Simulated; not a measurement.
# Y2CN: one candidate of a structure search

Where does this trial cell of Y2CN go when cell and atoms are let free?

Computed with an electronic-structure code (DFT PBE, scalar-relativistic, plane waves, PAW, unless a step's input says otherwise).

## (1) The structure to begin with

It takes space group P-3m1 (No. 164, trigonal). Conventional cell: a = 3.560 Å, b = 3.560 Å, c = 5.865 Å, α = 90.00°, β = 90.00°, γ = 120.00°. Y (site symmetry 3m) is surrounded by 3 N at 2.50 Å and 3 C at 2.55 Å. Around C (site symmetry -3m) lie 6 Y at 2.55 Å. N (site symmetry -3m) is surrounded by 6 Y at 2.50 Å.

Coordinates:

```
CELL_PARAMETERS angstrom
3.56008 0.00000 0.00000
-1.78004 3.08312 0.00000
0.00000 0.00000 5.86472
ATOMIC_POSITIONS crystal
Y 0.33333 0.66667 0.75734
Y 0.66667 0.33333 0.24266
C 0.00000 0.00000 0.50000
N 0.00000 0.00000 0.00000
```

A structure generator made this guess: close-packed metal layers stacked AB|A, with sites between them filled layer by layer (P-3m1, No. 164). Its size is a rough estimate.

## (2) A first look at the guess

The input, input.yaml:

```yaml
crystal:
  lattice:
    - [3.56007549, 0.0, 0.0]
    - [-1.78003775, 3.08311581, 0.0]
    - [0.0, 0.0, 5.86472008]
  atoms:
    - { symbol: "Y", position: [0.33333333, 0.66666667, 0.7573412] }
    - { symbol: "Y", position: [0.66666667, 0.33333333, 0.2426588] }
    - { symbol: C, position: [0.0, 0.0, 0.5] }
    - { symbol: "N", position: [0.0, 0.0, 0.0] }
basis:
  ecutwfc: 420
kpoints:
  mp_grid: { grid: [6, 6, 4] }
hamiltonian:
  xc: pbe
scf:
  occupations: { method: gaussian, width: 0.1 }
  lower_state_search: "off"
output:
  forces: true
  stress: true
  eigenvalues: true
```

Command:

```console
> dft run input.yaml --threads 1 --pin off --max-ram 2048MiB --backend cpu --events-out ev --progress --plain --runs-dir out
```

What it wrote (excerpt; [...] marks lines left out):

```text
[...]
SCF converged after 7 iterations
Free energy (F): -8334.940960 eV
[...]
E sigma→0 (E₀):  -8334.929219 eV
Entropy (-TS):   -0.023483 eV (-5.871 meV/atom)
Fermi energy:    10.909474 eV
[...]
--- Forces (eV/Å), atoms counted from 1 ---
  atom   1  Y      0.00000000     0.00000000    -0.62223860
  atom   2  Y     -0.00000000    -0.00000000     0.62223860
  atom   3  C      0.00000000    -0.00000000     0.00000000
  atom   4  N      0.00000000     0.00000000     0.00000000
[...]
--- Stress (GPa, compression-positive) ---
       -4.195648       0.000000       0.000000
        0.000000      -4.195648       0.000000
        0.000000       0.000000      -5.125790
  P = ⅓ Tr σ = -4.5057 GPa (-45.057 kbar)
--- Band table (eV; the first three rows and the last of 24) ---
  k-point 0: bands = ["-30.2414", "-30.1631", "-10.7393", "-10.0695", "-10.0695", "-10.0053", "-10.0053", "-9.9467", "-1.8297", "2.6678", "6.7583", "9.0153", "9.0153", "11.0779", "11.0779", "12.1974", "13.5806", "14.0984", "14.1069", "14.1069"]
[...]
```

Wall time 1.6 s (1 thread of Arm Neoverse V2, shared host); peak memory 0.32 GiB.

Read-out: pressure -4.5 GPa, largest force 0.62 eV/Å, gap on this mesh none (metal). A cheap, loose relaxation comes first.

(Part 1 of 3 ends here.)
